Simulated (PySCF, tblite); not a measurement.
# C₄H₁₂BGeN: geometry, infrared bands and NMR shifts

What infrared bands and NMR shifts should C₄H₁₂BGeN (`B[N](C)[GeH2][CH2]C=C`) show?

Computed with tblite 0.8.0 and PySCF 2.14.0, with density-fitted response routines of our own, on a single molecule in the gas phase. Atoms are numbered from 0 throughout.

## 1. The molecule as given

19 atoms, charge 0, multiplicity 1; geometry from: force field or distance geometry start.

Bonds of the start (Å): B0–N1 1.51, N1–C2 1.48, N1–Ge3 1.88, Ge3–C4 1.96, C4–C5 1.51, C5–C6 1.33, B0–H7 1.19, B0–H8 1.18, C2–H9 1.11, C2–H10 1.10, C2–H11 1.12, Ge3–H12 1.54, Ge3–H13 1.55, C4–H14 1.10, C4–H15 1.12, C5–H16 1.09, C6–H17 1.09, C6–H18 1.08.

## 2. Relaxing the molecule with GFN2-xTB

The job: settings as JSON, then the geometry in Å.

```
{"job": {"kind": "relax", "xc": "GFN2-xTB", "basis": "xTB"}, "charge": 0, "multiplicity": 1}
B     -2.297800     0.286900    -1.151400
N     -1.031500    -0.263900    -0.538000
C     -1.286200    -1.582600     0.073400
Ge    -0.497000     0.930200     0.808100
C      1.303100     0.487800     1.438100
C      2.298600     0.699200     0.329100
C      2.396800    -0.134700    -0.708700
H     -3.268300     0.463200    -0.487500
H     -2.329200     0.543200    -2.301600
H     -1.627600    -2.300300    -0.707300
H     -0.366800    -1.988600     0.514600
H     -2.079200    -1.522900     0.865200
H     -0.501600     2.371700     0.271500
H     -1.477800     0.835800     2.007300
H      1.336900    -0.551200     1.794200
H      1.546900     1.162100     2.292000
H      2.993200     1.540200     0.402100
H      1.738600    -1.003700    -0.789900
H      3.139200     0.036700    -1.470400
```

Command:

```bash
$ OMP_NUM_THREADS=1 python probes_run.py task.json out
```

One launch serves the whole session: the jobs run in the order shown.

Output:

```text
step      E/eV     max force
  0    -563.41176    1.401
  1    -563.49135    0.760
  2    -563.52702    0.581
  3    -563.54315    0.305
  4    -563.55994    0.366
  5    -563.57852    0.468
  6    -563.60363    0.542
  7    -563.62915    0.491
  8    -563.65587    0.467
  9    -563.68558    0.587
 10    -563.72273    0.742
 11    -563.77044    0.804
 12    -563.83746    0.800
 13    -563.93820    0.944
 14    -564.05975    0.844
 15    -564.12307    1.215
 16    -564.19045    1.059
 17    -564.27564    0.630
 18    -564.34122    0.725
 19    -564.42900    1.034
 20    -564.48198    0.679
 21    -564.53549    0.643
 22    -564.56668    0.368
 23    -564.58398    0.322
 24    -564.59985    0.326
 25    -564.61515    0.307
 26    -564.62174    0.191
 27    -564.62669    0.176
 28    -564.63090    0.164
 29    -564.63490    0.159
 30    -564.63731    0.104
 31    -564.63891    0.085
 32    -564.64030    0.118
 33    -564.64209    0.106
 34    -564.64388    0.089
 35    -564.64530    0.076
 36    -564.64661    0.101
 37    -564.64810    0.105
 38    -564.64988    0.114
 39    -564.65173    0.111
 40    -564.65342    0.081
 41    -564.65494    0.089
 42    -564.65653    0.097
 43    -564.65841    0.143
 44    -564.66046    0.143
 45    -564.66243    0.110
 46    -564.66424    0.098
 47    -564.66614    0.112
 48    -564.66854    0.185
 49    -564.67168    0.205
 50    -564.67507    0.137
 51    -564.67780    0.109
 52    -564.67969    0.101
 53    -564.68140    0.156
 54    -564.68355    0.165
 55    -564.68618    0.167
 56    -564.68888    0.119
 57    -564.69154    0.121
 58    -564.69405    0.154
 59    -564.69693    0.156
 60    -564.69957    0.112
 61    -564.70201    0.098
 62    -564.70397    0.092
 63    -564.70613    0.103
 64    -564.70823    0.102
 65    -564.71064    0.137
 66    -564.71313    0.118
 67    -564.71689    0.147
 68    -564.72049    0.127
 69    -564.72340    0.109
 70    -564.72554    0.128
 71    -564.72835    0.133
 72    -564.73140    0.149
 73    -564.73467    0.142
 74    -564.73788    0.157
 75    -564.74182    0.182
 76    -564.74549    0.162
 77    -564.74882    0.134
 78    -564.75027    0.079
 79    -564.75120    0.047
 80    -564.75168    0.047
 81    -564.75224    0.054
 82    -564.75280    0.042
 83    -564.75342    0.042
 84    -564.75394    0.047
 85    -564.75431    0.059
 86    -564.75462    0.039
 87    -564.75502    0.040
 88    -564.75542    0.036
 89    -564.75563    0.037
 90    -564.75580    0.036
 91    -564.75599    0.029
 92    -564.75628    0.040
 93    -564.75647    0.041
 94    -564.75662    0.033
 95    -564.75673    0.034
 96    -564.75686    0.034
 97    -564.75699    0.027
 98    -564.75709    0.022
 99    -564.75716    0.018
100    -564.75721    0.018
101    -564.75726    0.019
102    -564.75732    0.024
103    -564.75738    0.015
104    -564.75743    0.015
105    -564.75745    0.013
106    -564.75748    0.014
107    -564.75752    0.016
108    -564.75757    0.014
109    -564.75763    0.016
110    -564.75767    0.012
111    -564.75771    0.012
112    -564.75774    0.012
113    -564.75778    0.012
114    -564.75781    0.013
115    -564.75783    0.013
116    -564.75786    0.010
117    -564.75788    0.013
118    -564.75790    0.011
119    -564.75792    0.008
```

Along the way: (not every step is listed)

```csv
step,energy from step 0 (eV),largest force (eV/Å)
0,0.0000,1.4011
1,-0.0796,0.7596
2,-0.1153,0.5809
3,-0.1314,0.3055
4,-0.1482,0.3663
5,-0.1668,0.4678
6,-0.1919,0.5416
7,-0.2174,0.4906
8,-0.2441,0.4669
18,-0.9295,0.7246
28,-1.2191,0.1638
38,-1.2381,0.1137
48,-1.2568,0.1846
58,-1.2823,0.1542
68,-1.3087,0.1269
78,-1.3385,0.0793
88,-1.3437,0.0361
98,-1.3453,0.0224
108,-1.3458,0.0138
114,-1.3460,0.0126
115,-1.3461,0.0126
116,-1.3461,0.0103
117,-1.3461,0.0130
118,-1.3461,0.0107
119,-1.3462,0.0083
```

Distances of close pairs at the start and the end, largest changes first:

```csv
bond,before (Å),after (Å),change (Å)
B0–N1,1.511,1.387,-0.124
Ge3–C4,1.958,2.001,+0.044
Ge3–H12,1.538,1.502,-0.036
Ge3–H13,1.552,1.521,-0.031
C2–H11,1.122,1.095,-0.027
C2–H9,1.114,1.088,-0.026
C4–H15,1.115,1.091,-0.024
N1–Ge3,1.877,1.854,-0.023
```

The next job starts from the end point, and lists it.

## 3. Infrared spectrum with GFN2-xTB

The job: settings as JSON, then the geometry in Å.

```
{"job": {"kind": "ir", "xc": "GFN2-xTB", "basis": "xTB"}, "charge": 0, "multiplicity": 1}
B     -1.894128     0.314039    -1.358738
N     -1.441703    -0.096856    -0.113244
C     -1.481084    -1.490501     0.298036
Ge    -0.622452     1.008915     1.128833
C      1.300484     0.494715     1.338293
C      2.030723     0.672783     0.055491
C      2.424877    -0.315892    -0.727599
H     -2.369299    -0.463512    -2.097630
H     -1.801695     1.449285    -1.637182
H     -2.183442    -2.049494    -0.316929
H     -0.493838    -1.952112     0.200522
H     -1.790669    -1.569531     1.345647
H     -0.816081     2.422292     0.658396
H     -1.369430     0.790628     2.435855
H      1.351431    -0.542766     1.673251
H      1.735373     1.124389     2.116247
H      2.210302     1.699789    -0.238104
H      2.264505    -1.348863    -0.462534
H      2.936323    -0.138055    -1.658017
```

Output:

```text
mode    cm-1     km/mol
  1      28.5      1.13
  2      45.8      0.47
  3      66.3      0.09
  4     111.0      0.09
  5     130.3      0.97
  6     189.1      0.56
  7     257.8      1.03
  8     299.2     11.28
  9     321.1     13.57
 10     391.5      9.34
 11     439.8     55.26
 12     467.7      1.09
 13     507.6      9.72
 14     536.7     30.71
 15     618.4     18.98
 16     654.1    152.98
 17     700.2     93.89
 18     772.2    137.95
 19     788.2    177.66
 20     847.8    136.72
 21     883.7      9.07
 22     892.8     18.03
 23     947.4      7.92
 24    1007.3     49.76
 25    1009.6     18.50
 26    1037.6     19.80
 27    1103.1      1.64
 28    1142.8     22.48
 29    1153.9     41.70
 30    1179.5      3.60
 31    1181.4     24.90
 32    1289.6      3.48
 33    1384.8    136.91
 34    1409.4      5.66
 35    1424.5     49.93
 36    1441.3      6.96
 37    1480.7      6.50
 38    1490.4      9.03
 39    1706.3     17.80
 40    1844.5    425.00
 41    1997.9    400.52
 42    2591.1    164.41
 43    2615.5    213.01
 44    2914.4     45.19
 45    2935.5     38.58
 46    2953.7     32.28
 47    2961.5     26.60
 48    3016.5     34.50
 49    3041.2     37.80
 50    3092.3     28.96
 51    3124.7     45.26
```

The strongest bands and the atoms that carry them (share of the mass-weighted mode):

```csv
cm⁻¹,km/mol,atoms
654,153.0,"H13 33 %, H12 23 %, C5 10 %"
772,137.9,"H15 24 %, C4 22 %, H14 20 %, H12 13 %"
788,177.7,"H12 46 %, H13 43 %"
1385,136.9,"N1 30 %, B0 28 %, C2 13 %, H9 11 %"
1844,425.0,H13 92 %
1998,400.5,H12 92 %
2591,164.4,"H7 55 %, H8 41 %"
2616,213.0,"H8 51 %, H7 38 %, B0 11 %"
```

## 4. Shielding tensors: PBE0/pcSseg-1

Same as in step 3 but for these lines:

```diff
@@ -1,2 +1,2 @@
-{"job": {"kind": "ir", "xc": "GFN2-xTB", "basis": "xTB"}, "charge": 0, "multiplicity": 1}
+{"job": {"kind": "nmr", "xc": "PBE0", "basis": "pcSseg-1"}, "charge": 0, "multiplicity": 1}
 B     -1.894128     0.314039    -1.358738
```

Level: GIAO PBE0/pcSseg-1 NMR shielding, non-relativistic, gas phase.

Output:

```text
coarse grid: 68104 points
cycle   1  E = -2315.3501615322  dE = -1.391e-01  |g| = 9.518e-01  |ddm| = 3.826e+00
cycle   2  E = -2315.3094880484  dE =  4.067e-02  |g| = 1.024e+00  |ddm| = 1.183e+00
cycle   3  E = -2315.4407442542  dE = -1.313e-01  |g| = 1.337e-01  |ddm| = 7.524e-01
cycle   4  E = -2315.4431779643  dE = -2.434e-03  |g| = 7.488e-02  |ddm| = 1.246e-01
cycle   5  E = -2315.4443353345  dE = -1.157e-03  |g| = 8.235e-03  |ddm| = 5.433e-02
cycle   6  E = -2315.4443516103  dE = -1.628e-05  |g| = 1.803e-03  |ddm| = 1.092e-02
cycle   7  E = -2315.4443524242  dE = -8.140e-07  |g| = 6.762e-04  |ddm| = 2.412e-03
final grid: 144536 points
cycle   8  E = -2315.4443911888  dE =  2.866e-08  |g| = 9.402e-04  |ddm| = 2.555e-03
cycle   9  E = -2315.4443908918  dE =  2.970e-07  |g| = 1.420e-03  |ddm| = 2.106e-03
cycle  10  E = -2315.4443914209  dE = -5.291e-07  |g| = 1.636e-04  |ddm| = 1.258e-03
cycle  11  E = -2315.4443914275  dE = -6.576e-09  |g| = 1.651e-05  |ddm| = 1.272e-04
cycle  12  E = -2315.4443914275  dE = -6.457e-11  |g| = 3.026e-06  |ddm| = 1.631e-05
converged SCF energy = -2315.4443914275

GIAO shielding tensors (ppm)
atom      isotropic    diamagn.    paramagn.     s11        s22        s33       span
  0 B       58.757     198.333    -139.577     25.005     44.686    106.579     81.574
  1 N      131.091     329.249    -198.158      6.293    143.070    243.911    237.618
  2 C      141.977     246.657    -104.680    115.027    126.189    184.715     69.688
  3 Ge    1373.039    2756.828   -1383.789   1257.717   1324.010   1537.388    279.671
  4 C      161.165     252.337     -91.172    141.442    157.105    184.948     43.507
  5 C       45.385     257.723    -212.338    -74.639     49.590    161.204    235.843
  6 C       66.020     255.228    -189.208    -46.962     88.053    156.970    203.932
  7 H       26.654      32.189      -5.535     24.195     26.658     29.109      4.914
  8 H       27.130      32.920      -5.789     24.038     26.103     31.249      7.211
  9 H       28.274      29.942      -1.669     24.448     26.218     34.154      9.707
 10 H       28.496      32.501      -4.005     23.476     27.804     34.209     10.733
 11 H       28.764      29.947      -1.183     24.319     27.163     34.809     10.489
 12 H       26.893      30.699      -3.806     20.517     22.052     38.112     17.595
 13 H       26.732      29.765      -3.033     20.527     22.011     37.659     17.131
 14 H       29.364      32.786      -3.422     26.204     27.867     34.022      7.818
 15 H       29.789      30.090      -0.300     25.144     27.660     36.563     11.419
 16 H       25.598      31.909      -6.310     23.093     25.158     28.543      5.450
 17 H       26.389      32.687      -6.298     22.424     25.835     30.908      8.484
 18 H       26.438      29.980      -3.542     23.216     25.546     30.551      7.335
```

It took 89 s on 1 thread of Intel Xeon at 2.70GHz, shared host; peak memory 1 GiB.

Shifts follow as δ = σ(reference) − σ, with reference shieldings (ppm) from runs at the same level and on the same kind of geometry: ¹H TMS 31.72, ¹³C TMS 186.9, ¹⁵N NH3 267.7, ¹¹B BF3·OEt2 100.1, ⁷³Ge GeMe4 1331. The references are single molecules in the gas phase, so shifts against H2O, NH3, PH3, H3PO4 or CFCl3 are not on the usual liquid scales and can be off by tens of ppm. Atoms listed in one row are averaged.

```csv
atoms,environment,σ (ppm),δ (ppm)
C5,alkene CH,45.4,141.5
C6,terminal =CH2 carbon,66.0,120.9
C2,methyl carbon bonded to N,142.0,44.9
C4,allylic sp3 CH2 bonded to Ge,161.2,25.8
H16,hydrogen on an alkene CH,25.60,6.12
H17,hydrogen on a terminal =CH2 carbon,26.39,5.33
H18,hydrogen on a terminal =CH2 carbon,26.44,5.28
"H12, H13","hydrogen on a germanium bonded to C, N",26.81,4.90
"H7, H8",hydrogen on a boron bonded to N,26.89,4.83
"H9, H10, H11",hydrogen on a methyl carbon bonded to N,28.51,3.21
"H14, H15",hydrogen on an allylic sp3 CH2 bonded to Ge,29.58,2.14
B0,"boron bonded to N, 2 H",58.8,41.3
N1,"nitrogen bonded to C, B, Ge",131.1,136.6
Ge3,"germanium bonded to C, N, 2 H",1373,-42
```

Charges from the same density, by scheme (e):

| atoms | Mulliken | IAO | Hirshfeld | ESP fit |
| --- | --- | --- | --- | --- |
| B0 | 0.17 | -0.05 | 0.08 | 0.10 |
| N1 | -0.83 | -0.42 | -0.19 | -0.06 |
| C2 | -0.07 | -0.30 | -0.07 | -0.44 |
| Ge3 | 0.61 | 0.76 | 0.40 | 0.37 |
| C4 | -0.43 | -0.50 | -0.14 | -0.30 |
| C5 | -0.23 | -0.13 | -0.04 | -0.06 |
| C6 | -0.15 | -0.33 | -0.11 | -0.48 |

Mayer bond orders: B0–N1 1.34, N1–C2 0.93, N1–Ge3 0.75, Ge3–C4 0.91, C4–C5 1.03, C5–C6 1.97.

The fields below are evaluated on a grid from the run's orbitals.

Frontier orbitals at PBE0/pcSseg-1, with the share of their density that lies nearest to each atom:

```
orbital  energy (eV)                                                        lies on
   HOMO        -7.16                                      C6 29 %; C5 20 %; C4 11 %
   LUMO         0.14  C5, C6 about 26 % each; H16, H17, H18 about 8 % each; Ge3 7 %
```

ELF in a plane through or near 5 of the atoms.

Values, 10 rows by 14 columns:
```
0.00 0.00 0.00 0.00 0.00 0.00 0.00 0.00 0.00 0.00 0.00 0.00 0.00 0.00
0.00 0.00 0.00 0.00 0.00 0.00 0.00 0.01 0.01 0.00 0.00 0.00 0.00 0.00
0.00 0.00 0.00 0.01 0.02 0.00 0.02 0.65 0.97 0.60 0.01 0.00 0.00 0.00
0.00 0.00 0.00 0.15 0.27 0.11 0.04 0.15 0.30 0.02 0.01 0.00 0.00 0.00
0.00 0.00 0.00 0.04 0.71 1.00 0.73 0.02 0.31 0.98 0.96 0.07 0.00 0.00
0.00 0.00 0.03 0.04 0.03 0.30 0.05 0.33 0.85 0.16 0.73 0.49 0.02 0.00
0.00 0.00 0.10 0.33 0.98 0.97 0.02 0.68 0.97 0.45 0.99 0.99 0.05 0.00
0.00 0.00 0.01 0.12 0.91 0.91 0.04 0.00 0.03 0.02 0.07 0.01 0.00 0.00
0.00 0.00 0.00 0.00 0.00 0.00 0.00 0.00 0.00 0.00 0.00 0.00 0.00 0.00
0.00 0.00 0.00 0.00 0.00 0.00 0.00 0.00 0.00 0.00 0.00 0.00 0.00 0.00
```
The map spans 10.5 Å across and 10.4 Å up, centred on the molecule. Atoms in the plane (x, y in Å): C2 (1.7, -0.3), H9 (2.6, -1.0), H10 (0.9, -0.8), H11 (1.9, 0.6), H14 (-1.4, 0.7).

log10 of the density (e/Å³) in the same plane.

Values, 10 rows by 14 columns:
```
-4.0 -4.0 -4.0 -4.0 -4.0 -4.0 -4.0 -4.0 -4.0 -4.0 -4.0 -4.0 -4.0 -4.0
-4.0 -4.0 -4.0 -4.0 -4.0 -4.0 -3.4 -3.0 -2.9 -3.2 -3.9 -4.0 -4.0 -4.0
-4.0 -4.0 -3.7 -2.9 -2.5 -2.5 -2.3 -1.7 -1.5 -2.0 -2.9 -4.0 -4.0 -4.0
-4.0 -4.0 -2.9 -1.9 -1.3 -1.3 -1.6 -1.5 -1.4 -1.8 -2.3 -3.2 -4.0 -4.0
-4.0 -4.0 -2.7 -1.8 -0.7  0.2 -0.8 -1.6 -1.0 -0.1 -0.6 -2.0 -3.2 -4.0
-4.0 -3.6 -2.4 -1.8 -1.4 -1.1 -1.6 -1.2 -0.1  0.5 -0.1 -1.3 -2.6 -3.9
-4.0 -3.3 -2.1 -1.3 -0.5 -0.8 -1.9 -1.3 -0.5 -0.6 -0.4 -1.3 -2.6 -3.9
-4.0 -3.8 -2.6 -1.9 -1.2 -1.4 -2.3 -2.7 -2.4 -2.4 -2.3 -2.8 -3.6 -4.0
-4.0 -4.0 -4.0 -3.4 -3.1 -3.3 -3.8 -4.0 -4.0 -4.0 -4.0 -4.0 -4.0 -4.0
-4.0 -4.0 -4.0 -4.0 -4.0 -4.0 -4.0 -4.0 -4.0 -4.0 -4.0 -4.0 -4.0 -4.0
```
The map spans 10.5 Å across and 10.4 Å up, centred on the molecule. Atoms in the plane (x, y in Å): C2 (1.7, -0.3), H9 (2.6, -1.0), H10 (0.9, -0.8), H11 (1.9, 0.6), H14 (-1.4, 0.7).

On the surface of density 0.002 e/bohr³ the electrostatic potential runs from -0.71 V near C6 to 1.10 V near H15.

## 5. Results

| quantity | value |
| --- | --- |
| strongest single infrared mode (GFN2-xTB) | 1844 cm⁻¹, 425 km/mol |
| zero-point energy (GFN2-xTB) | 92.1 kcal/mol |
| ¹³C shifts against TMS (PBE0/pcSseg-1) | 141.5, 120.9, 44.9, 25.8 ppm |
| ¹H shifts against TMS (PBE0/pcSseg-1, means over atoms taken as alike) | 6.12, 5.33, 5.28, 4.90, 4.83, 3.21, 2.14 ppm |
| ¹¹B shifts against BF3·OEt2 (PBE0/pcSseg-1) | 41.3 ppm |
| ¹⁵N shifts against NH3 (PBE0/pcSseg-1) | 136.6 ppm |
| ⁷³Ge shifts against GeMe4 (PBE0/pcSseg-1) | -42 ppm |
| surface potential, least and greatest | -0.71 V and 1.10 V |

What this shows: The optimisation took 119 steps and gained 1.346 eV; among the close pairs (by a distance rule), B0–N1 changed most, from 1.511 to 1.387 Å. No mode is imaginary among the 51: a minimum at this level. The strongest single mode, at 1844 cm⁻¹, moves mainly H13. Unscaled tight-binding wavenumbers are off by several per cent, some by more. Its intensities can rank the bands wrongly. The most deshielded carbon is C5 (alkene CH), at 141.5 ppm: as expected for a trigonal carbon in a double bond. The most deshielded hydrogen is H16 (hydrogen on an alkene CH), at 6.12 ppm: olefinic region. At PBE0/pcSseg-1: The largest span, 280 ppm, is at Ge3, where the paramagnetic term is -1384 ppm. Spin-orbit coupling is left out, which matters for shieldings and couplings at and beside the heavy atoms.
